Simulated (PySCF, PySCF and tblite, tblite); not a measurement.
# C7H12Si: telling isomers apart by computed NMR, part 2 of 4

PySCF and tblite. Atoms count from 0. Earlier steps stand in the parts before.

### Step 9. The ensemble, isomer B: properties at mPW1PW91/pcSseg-1 in acetonitrile

What the job is given:

```
{"job": {"study": "conf", "smiles": "[SiH3][C@H]1C[C@H]2C=C[C@@H]1C2", "search": {"seed": 3719, "n_embed": 45, "ff_keep": 10, "window": 2.5, "nmax": 2, "temps": [250, 298.15, 350], "t_ref": 298.15, "order": 0.001}, "level": {"nmr": {"xc": "mPW1PW91", "basis": "pcSseg-1", "solvent": "acetonitrile"}, "sp": {"xc": "B3LYP", "basis": "def2-SVP", "solvent": "acetonitrile"}}, "kind": "conf"}, "charge": 0, "multiplicity": 1}
Si     2.166077     1.005117    -0.509038
C      0.906739    -0.414075    -0.392188
C      0.322273    -0.641885     1.019152
C     -1.204048    -0.563526     0.785236
C     -1.480208     0.873532     0.426687
C     -0.984820     1.081269    -0.786231
C     -0.370296    -0.210962    -1.249946
C     -1.318946    -1.219376    -0.593995
H      1.647109     2.216522     0.125062
H      2.461529     1.264087    -1.919783
H      3.390379     0.592108     0.182649
H      1.385915    -1.337721    -0.732831
H      0.645576     0.110366     1.739694
H      0.598290    -1.621687     1.410530
H     -1.803803    -0.981148     1.591313
H     -1.933565     1.584371     1.093626
H     -0.944890     2.000669    -1.341722
H     -0.203051    -0.303600    -2.320902
H     -2.330327    -1.177516    -0.997687
H     -0.955080    -2.245868    -0.621725
```

What it wrote:

```text
conformer  sym    E(xTB)   E(DFT)   G(298.15 K)  weight  dipole/D
    1     C1      0.000    0.000    0.000   1.0000    1.002

mean shielding (ppm) by class
class atoms           250 K   298.15 K      350 K
  0 Si 0            414.389    414.389    414.389
  1 C  1            166.055    166.055    166.055
  2 C  2            156.619    156.619    156.619
  3 C  3            140.102    140.102    140.102
  4 C  4              41.05      41.05      41.05
  5 C  5             42.841     42.841     42.841
  6 C  6             137.74     137.74     137.74
  7 C  7            131.217    131.217    131.217
  8 H  8,9,10         28.19      28.19      28.19
  9 H  11            30.272     30.272     30.272
 10 H  12            30.878     30.878     30.878
 11 H  13            29.598     29.598     29.598
 12 H  14            28.852     28.852     28.852
 13 H  15            25.272     25.272     25.272
 14 H  16            25.292     25.292     25.292
 15 H  17            28.861     28.861     28.861
 16 H  18            30.253     30.253     30.253
 17 H  19            30.525     30.525     30.525
```

The search (ETKDG and KDG, MMFF94s, GFN2-xTB) embedded 45 structures, kept 1 distinct ones after the force field and 1 after xTB; 1 was carried on (window 2.5 kcal/mol at the search's own energies). Energies: B3LYP/def2-SVP in acetonitrile with D3(BJ).

Conformer by conformer (298 K):

| no. | group | mirror pair | ΔE xTB | ΔE DFT | ΔG | weight (%) | μ (D) | A, B, C (GHz) |
| --- | --- | --- | --- | --- | --- | --- | --- | --- |
| 1 | C1 | no | 0.00 | 0.00 | 0.00 | 100.0 | 1.00 | 3.23, 1.44, 1.36 |

Energies in kcal/mol. ΔG holds xTB vibrations and rotation, symmetry numbers and mirror pairs.

Shifts against references run at the same level (13C TMS 187.0, 1H TMS 31.74, 29Si TMS 347.7 ppm of shielding), by class of atoms, at 298 K:

| atoms | environment | average |
| --- | --- | --- |
| C4 | alkene CH | 145.9 |
| C5 | alkene CH | 144.2 |
| C7 | sp3 CH2 in a ring | 55.8 |
| C6 | allylic sp3 CH | 49.3 |
| C3 | allylic sp3 CH | 46.9 |
| C2 | sp3 CH2 in a ring | 30.4 |
| C1 | sp3 CH bonded to Si | 20.9 |
| H15 | hydrogen on an alkene CH | 6.47 |
| H16 | hydrogen on an alkene CH | 6.45 |
| H8, H9, H10 | hydrogen on a silicon bonded to C | 3.55 |
| H14 | hydrogen on an allylic sp3 CH | 2.89 |
| H17 | hydrogen on an allylic sp3 CH | 2.88 |
| H13 | hydrogen on an sp3 CH2 in a ring | 2.14 |
| H18 | hydrogen on an sp3 CH2 in a ring | 1.49 |
| H11 | hydrogen on an sp3 CH bonded to Si | 1.47 |
| H19 | hydrogen on an sp3 CH2 in a ring | 1.21 |
| H12 | hydrogen on an sp3 CH2 in a ring | 0.86 |
| Si0 | silicon bonded to C, 3 H | -66.7 |

Effective distances for nuclear Overhauser effects, ⟨r⁻⁶⟩^(−1/6) over all pairs of two classes (Å): H12···H13 1.76; H18···H19 1.78; H11···H13 2.30; H11···H17 2.47; H13···H14 2.49; H11···H19 2.51; H16···H17 2.61; H14···H15 2.62.

### Step 10. GFN2-xTB relaxation, isomer C, conformer 1

What the job is given:

```
{"job": {"xc": "GFN2-xTB", "basis": "xTB", "kind": "relax"}, "charge": 0, "multiplicity": 1}
Si     2.689900    -0.651100     0.345100
C      0.985000    -0.195900    -0.112000
C      0.241500    -0.594900    -1.139800
C     -1.113300     0.094600    -1.015800
C     -1.844400    -0.551500     0.198800
C     -0.987300    -0.091300     1.396200
C      0.135700     0.743800     0.724000
C     -0.644100     1.420400    -0.399100
H      3.250400    -1.619700    -0.627400
H      2.700700    -1.264700     1.700800
H      3.538400     0.559400     0.367100
H      0.495900    -1.287200    -1.927100
H     -1.689400     0.167400    -1.922200
H     -1.893800    -1.642300     0.120700
H     -2.864800    -0.147500     0.287800
H     -0.598000    -0.940500     1.981600
H     -1.581500     0.535600     2.074800
H      0.667200     1.423600     1.385800
H     -0.021300     2.011900    -1.072900
H     -1.472100     2.040700    -0.038400
```

What it wrote:

```text
step      E/eV     max force
  0    -620.90483    1.505
  1    -620.95194    0.497
  2    -620.96674    0.222
  3    -620.97492    0.204
  4    -620.98027    0.214
  5    -620.98419    0.126
  6    -620.98652    0.161
  7    -620.98841    0.121
  8    -620.99007    0.098
  9    -620.99136    0.070
 10    -620.99216    0.059
 11    -620.99284    0.065
 12    -620.99354    0.065
 13    -620.99421    0.059
 14    -620.99480    0.057
 15    -620.99535    0.059
 16    -620.99585    0.052
 17    -620.99624    0.047
 18    -620.99648    0.031
 19    -620.99648    0.031
 20    -620.99658    0.028
 21    -620.99681    0.026
 22    -620.99687    0.026
 23    -620.99707    0.026
 24    -620.99719    0.027
 25    -620.99733    0.030
 26    -620.99748    0.031
 27    -620.99769    0.032
 28    -620.99792    0.034
 29    -620.99815    0.034
 30    -620.99833    0.031
 31    -620.99848    0.026
 32    -620.99864    0.025
 33    -620.99879    0.024
 34    -620.99893    0.036
 35    -620.99907    0.038
 36    -620.99924    0.033
 37    -620.99943    0.040
 38    -620.99960    0.028
 39    -620.99970    0.021
 40    -620.99977    0.018
 41    -620.99982    0.018
 42    -620.99987    0.016
 43    -620.99990    0.012
 44    -620.99993    0.011
 45    -620.99995    0.013
 46    -620.99998    0.016
 47    -621.00001    0.012
 48    -621.00004    0.012
 49    -621.00008    0.015
 50    -621.00012    0.014
 51    -621.00016    0.015
 52    -621.00019    0.014
 53    -621.00022    0.010
 54    -621.00025    0.013
 55    -621.00027    0.011
 56    -621.00029    0.008
 57    -621.00030    0.007
 58    -621.00031    0.007
 59    -621.00032    0.006
 60    -621.00033    0.005
 61    -621.00033    0.004
 62    -621.00033    0.004
```

Hardware: 1 thread of Arm Neoverse V1, shared host.

The energy fell by 0.096 eV, and the atoms moved 0.07 Å (root mean square).

### Step 11. Shieldings, isomer C, conformer 1: mPW1PW91/pcSseg-1 in acetonitrile

What the job is given:

```
{"job": {"xc": "mPW1PW91", "basis": "pcSseg-1", "solvent": "acetonitrile", "kind": "nmr", "pop": false}, "charge": 0, "multiplicity": 1}
Si     2.699786    -0.697010     0.383665
C      0.983510    -0.153602    -0.113483
C      0.222608    -0.554145    -1.134802
C     -1.119422     0.115464    -1.022821
C     -1.806859    -0.551867     0.192094
C     -0.939689    -0.083310     1.375342
C      0.125857     0.801833     0.692547
C     -0.703704     1.457799    -0.413493
H      3.205117    -1.664745    -0.590382
H      2.652469    -1.308255     1.717155
H      3.576541     0.477755     0.435451
H      0.467867    -1.285927    -1.883887
H     -1.726247     0.137595    -1.925362
H     -1.825992    -1.636473     0.092513
H     -2.833634    -0.198526     0.285545
H     -0.478981    -0.914164     1.908637
H     -1.521897     0.500334     2.088531
H      0.662682     1.459790     1.372515
H     -0.102998     2.063321    -1.091385
H     -1.542162     2.044815    -0.040635
```

What it wrote:

```text
coarse grid: 16672 points
cycle   1  E = -563.2394729596  dE =  1.095e+00  |g| = 4.015e-01  |ddm| = 3.999e+00
cycle   2  E = -563.2201602552  dE =  1.931e-02  |g| = 5.009e-01  |ddm| = 9.063e-01
cycle   3  E = -563.2842673208  dE = -6.411e-02  |g| = 4.845e-02  |ddm| = 5.624e-01
cycle   4  E = -563.2846680923  dE = -4.008e-04  |g| = 2.003e-02  |ddm| = 6.403e-02
cycle   5  E = -563.2847438808  dE = -7.579e-05  |g| = 9.204e-03  |ddm| = 2.318e-02
cycle   6  E = -563.2847634977  dE = -1.962e-05  |g| = 2.466e-03  |ddm| = 9.046e-03
cycle   7  E = -563.2847649669  dE = -1.469e-06  |g| = 1.988e-04  |ddm| = 2.042e-03
final grid: 154848 points
cycle   8  E = -563.3349989546  dE = -4.907e-05  |g| = 6.131e-03  |ddm| = 4.878e-02
cycle   9  E = -563.3349913892  dE =  7.565e-06  |g| = 8.433e-03  |ddm| = 1.514e-02
cycle  10  E = -563.3350091011  dE = -1.771e-05  |g| = 3.049e-04  |ddm| = 8.492e-03
cycle  11  E = -563.3350091185  dE = -1.746e-08  |g| = 1.476e-04  |ddm| = 4.154e-04
cycle  12  E = -563.3350091231  dE = -4.527e-09  |g| = 4.664e-05  |ddm| = 1.574e-04
cycle  13  E = -563.3350091235  dE = -4.793e-10  |g| = 1.256e-05  |ddm| = 4.579e-05
converged SCF energy = -563.3350091235

GIAO shielding tensors (ppm)
atom      isotropic    diamagn.    paramagn.     s11        s22        s33       span
  0 Si     431.920     880.643    -448.723    393.710    434.908    467.144     73.434
  1 C       39.225     257.719    -218.494    -61.206      9.702    169.179    230.386
  2 C       24.567     251.558    -226.991    -94.546     21.086    147.163    241.709
  3 C      139.014     249.051    -110.036    127.938    138.581    150.524     22.587
  4 C      158.864     247.824     -88.960    144.224    156.737    175.632     31.408
  5 C      159.738     247.645     -87.907    146.446    156.787    175.979     29.533
  6 C      137.227     244.794    -107.568    128.053    135.539    148.089     20.036
  7 C      134.134     248.750    -114.616    108.441    136.470    157.491     49.050
  8 H       27.760      28.776      -1.017     24.027     26.346     32.907      8.880
  9 H       27.617      28.915      -1.298     23.938     26.427     32.488      8.550
 10 H       27.594      28.828      -1.234     24.121     25.971     32.691      8.570
 11 H       24.698      32.926      -8.228     23.191     24.479     26.426      3.236
 12 H       28.854      31.974      -3.119     25.039     25.863     35.661     10.622
 13 H       30.703      30.002       0.701     26.052     27.347     38.711     12.659
 14 H       29.906      29.990      -0.084     25.001     27.030     37.688     12.687
 15 H       30.774      30.523       0.251     25.632     28.372     38.317     12.685
 16 H       29.935      30.296      -0.361     24.952     27.173     37.680     12.727
 17 H       28.868      32.433      -3.566     25.006     26.921     34.676      9.670
 18 H       30.408      31.301      -0.893     26.612     27.347     37.265     10.653
 19 H       30.558      31.742      -1.185     25.978     26.949     38.746     12.769
```

It took 39 s on 1 thread of Arm Neoverse V1, shared host; peak memory 1.1 GiB.

In short: HOMO -6.98 eV, LUMO -0.02 eV; dipole 1.30 D.

### Step 12. Single-point energy, isomer C, conformer 1: B3LYP/def2-SVP in acetonitrile

Changed since step 11:

```diff
@@ -1,2 +1,2 @@
-{"job": {"xc": "mPW1PW91", "basis": "pcSseg-1", "solvent": "acetonitrile", "kind": "nmr", "pop": false}, "charge": 0, "multiplicity": 1}
+{"job": {"xc": "B3LYP", "basis": "def2-SVP", "solvent": "acetonitrile", "kind": "sp"}, "charge": 0, "multiplicity": 1}
 Si     2.699786    -0.697010     0.383665
```

What it wrote:

```text
coarse grid: 16672 points
cycle   1  E = -563.0059666090  dE =  9.686e-01  |g| = 4.344e-01  |ddm| = 4.795e+00
cycle   2  E = -562.9718748138  dE =  3.409e-02  |g| = 5.770e-01  |ddm| = 1.342e+00
cycle   3  E = -563.0605005103  dE = -8.863e-02  |g| = 5.235e-02  |ddm| = 8.750e-01
cycle   4  E = -563.0609824395  dE = -4.819e-04  |g| = 2.376e-02  |ddm| = 1.009e-01
cycle   5  E = -563.0610927331  dE = -1.103e-04  |g| = 1.116e-02  |ddm| = 3.368e-02
cycle   6  E = -563.0611225295  dE = -2.980e-05  |g| = 3.152e-03  |ddm| = 1.429e-02
cycle   7  E = -563.0611250152  dE = -2.486e-06  |g| = 2.350e-04  |ddm| = 3.222e-03
final grid: 154848 points
cycle   8  E = -563.1556366491  dE = -5.081e-05  |g| = 5.633e-03  |ddm| = 6.240e-02
cycle   9  E = -563.1556290134  dE =  7.636e-06  |g| = 7.944e-03  |ddm| = 1.730e-02
cycle  10  E = -563.1556453306  dE = -1.632e-05  |g| = 3.224e-04  |ddm| = 1.089e-02
cycle  11  E = -563.1556453554  dE = -2.478e-08  |g| = 1.276e-04  |ddm| = 6.948e-04
cycle  12  E = -563.1556453588  dE = -3.462e-09  |g| = 5.640e-05  |ddm| = 1.988e-04
cycle  13  E = -563.1556453595  dE = -7.192e-10  |g| = 1.644e-05  |ddm| = 6.907e-05
converged SCF energy = -563.1556453595
```

Wall time 16 s (1 thread of Arm Neoverse V1, shared host); peak memory 0.81 GiB.

In short: HOMO -6.63 eV, LUMO -0.06 eV; dipole 1.24 D.

### Step 13. Averages, isomer C: properties at mPW1PW91/pcSseg-1 in acetonitrile

What the job is given:

```
{"job": {"study": "conf", "smiles": "[SiH3]C1=C[C@H]2CC[C@@H]1C2", "search": {"seed": 3719, "n_embed": 45, "ff_keep": 10, "window": 2.5, "nmax": 2, "temps": [250, 298.15, 350], "t_ref": 298.15, "order": 0.001}, "level": {"nmr": {"xc": "mPW1PW91", "basis": "pcSseg-1", "solvent": "acetonitrile"}, "sp": {"xc": "B3LYP", "basis": "def2-SVP", "solvent": "acetonitrile"}}, "kind": "conf"}, "charge": 0, "multiplicity": 1}
Si     2.699786    -0.697010     0.383665
C      0.983510    -0.153602    -0.113483
C      0.222608    -0.554145    -1.134802
C     -1.119422     0.115464    -1.022821
C     -1.806859    -0.551867     0.192094
C     -0.939689    -0.083310     1.375342
C      0.125857     0.801833     0.692547
C     -0.703704     1.457799    -0.413493
H      3.205117    -1.664745    -0.590382
H      2.652469    -1.308255     1.717155
H      3.576541     0.477755     0.435451
H      0.467867    -1.285927    -1.883887
H     -1.726247     0.137595    -1.925362
H     -1.825992    -1.636473     0.092513
H     -2.833634    -0.198526     0.285545
H     -0.478981    -0.914164     1.908637
H     -1.521897     0.500334     2.088531
H      0.662682     1.459790     1.372515
H     -0.102998     2.063321    -1.091385
H     -1.542162     2.044815    -0.040635
```

What it wrote:

```text
conformer  sym    E(xTB)   E(DFT)   G(298.15 K)  weight  dipole/D
    1     C1      0.000    0.000    0.000   1.0000    1.241

mean shielding (ppm) by class
class atoms           250 K   298.15 K      350 K
  0 Si 0             431.92     431.92     431.92
  1 C  1             39.225     39.225     39.225
  2 C  2             24.567     24.567     24.567
  3 C  3            139.014    139.014    139.014
  4 C  4            158.864    158.864    158.864
  5 C  5            159.738    159.738    159.738
  6 C  6            137.227    137.227    137.227
  7 C  7            134.134    134.134    134.134
  8 H  8,9,10        27.657     27.657     27.657
  9 H  11            24.698     24.698     24.698
 10 H  12            28.854     28.854     28.854
 11 H  13            30.703     30.703     30.703
 12 H  14            29.906     29.906     29.906
 13 H  15            30.774     30.774     30.774
 14 H  16            29.935     29.935     29.935
 15 H  17            28.868     28.868     28.868
 16 H  18            30.408     30.408     30.408
 17 H  19            30.558     30.558     30.558
```

The search (ETKDG and KDG, MMFF94s, GFN2-xTB) embedded 45 structures, kept 1 distinct ones after the force field and 1 after xTB; 1 was carried on (window 2.5 kcal/mol at the search's own energies). Energies: B3LYP/def2-SVP in acetonitrile with D3(BJ).

Conformer by conformer (298 K):

| no. | group | mirror pair | ΔE xTB | ΔE DFT | ΔG | weight (%) | μ (D) | A, B, C (GHz) |
| --- | --- | --- | --- | --- | --- | --- | --- | --- |
| 1 | C1 | no | 0.00 | 0.00 | 0.00 | 100.0 | 1.24 | 3.51, 1.25, 1.19 |

Energies in kcal/mol. ΔG holds xTB vibrations and rotation, symmetry numbers and mirror pairs.

Shifts against references run at the same level (13C TMS 187.0, 1H TMS 31.74, 29Si TMS 347.7 ppm of shielding), by class of atoms, at 298 K:

| atoms | environment | average |
| --- | --- | --- |
| C2 | alkene CH | 162.4 |
| C1 | fully substituted alkene carbon | 147.8 |
| C7 | sp3 CH2 in a ring | 52.9 |
| C6 | allylic sp3 CH | 49.8 |
| C3 | allylic sp3 CH | 48.0 |
| C4 | sp3 CH2 in a ring | 28.1 |
| C5 | sp3 CH2 in a ring | 27.3 |
| H11 | hydrogen on an alkene CH | 7.04 |
| H8, H9, H10 | hydrogen on a silicon bonded to C | 4.08 |
| H12 | hydrogen on an allylic sp3 CH | 2.89 |
| H17 | hydrogen on an allylic sp3 CH | 2.87 |
| H14 | hydrogen on an sp3 CH2 in a ring | 1.83 |
| H16 | hydrogen on an sp3 CH2 in a ring | 1.80 |
| H18 | hydrogen on an sp3 CH2 in a ring | 1.33 |
| H19 | hydrogen on an sp3 CH2 in a ring | 1.18 |
| H13 | hydrogen on an sp3 CH2 in a ring | 1.04 |
| H15 | hydrogen on an sp3 CH2 in a ring | 0.97 |
| Si0 | silicon bonded to C, 3 H | -84.2 |

Effective distances for nuclear Overhauser effects, ⟨r⁻⁶⟩^(−1/6) over all pairs of two classes (Å): H13···H14 1.77; H15···H16 1.77; H18···H19 1.78; H14···H16 2.34; H13···H15 2.37; H16···H17 2.49; H12···H14 2.50; H14···H19 2.61.

### Step 14. GFN2-xTB relaxation, isomer D, conformer 1

What the job is given:

```
{"job": {"xc": "GFN2-xTB", "basis": "xTB", "kind": "relax"}, "charge": 0, "multiplicity": 1}
Si     2.420400     0.548600    -0.043100
C      0.597500     0.183600     0.090200
C     -0.148600     0.866000     1.238000
C     -1.462900     0.875400     0.909200
C     -1.603000     0.174800    -0.407400
C     -1.317300    -1.319600    -0.201000
C      0.197800    -1.325000     0.164600
C     -0.291800     0.645400    -1.065000
H      3.147200     0.072300     1.162900
H      2.982700    -0.129800    -1.227700
H      2.644700     2.010300    -0.186900
H      0.262200     1.244800     2.156800
H     -2.279300     1.238500     1.535800
H     -2.508000     0.414100    -0.968000
H     -1.928400    -1.752800     0.596300
H     -1.479100    -1.885900    -1.108700
H      0.748700    -1.933800    -0.556400
H      0.362300    -1.768900     1.161300
H     -0.268900     1.727100    -1.245800
H     -0.081300     0.125900    -2.008100
```

What it wrote:

```text
step      E/eV     max force
  0    -620.74540    1.683
  1    -620.80615    1.198
  2    -620.82717    0.349
  3    -620.83360    0.201
  4    -620.84197    0.184
  5    -620.84631    0.136
  6    -620.84962    0.109
  7    -620.85166    0.101
  8    -620.85327    0.086
  9    -620.85427    0.059
 10    -620.85498    0.055
 11    -620.85558    0.060
 12    -620.85621    0.066
 13    -620.85679    0.053
 14    -620.85725    0.044
 15    -620.85760    0.047
 16    -620.85790    0.037
 17    -620.85790    0.037
 18    -620.85803    0.026
 19    -620.85820    0.020
 20    -620.85826    0.019
 21    -620.85835    0.017
 22    -620.85839    0.019
 23    -620.85843    0.016
 24    -620.85848    0.015
 25    -620.85852    0.016
 26    -620.85856    0.017
 27    -620.85860    0.014
 28    -620.85864    0.014
 29    -620.85867    0.013
 30    -620.85869    0.011
 31    -620.85871    0.010
 32    -620.85873    0.009
 33    -620.85875    0.010
 34    -620.85877    0.008
 35    -620.85878    0.005
 36    -620.85878    0.005
 37    -620.85879    0.007
 38    -620.85880    0.007
 39    -620.85881    0.008
 40    -620.85882    0.008
 41    -620.85883    0.009
 42    -620.85885    0.010
 43    -620.85886    0.008
 44    -620.85887    0.006
 45    -620.85887    0.005
 46    -620.85888    0.005
 47    -620.85888    0.004
```

Gain 0.113 eV; displacement 0.04 Å root mean square.

[end of part 2 of 4]
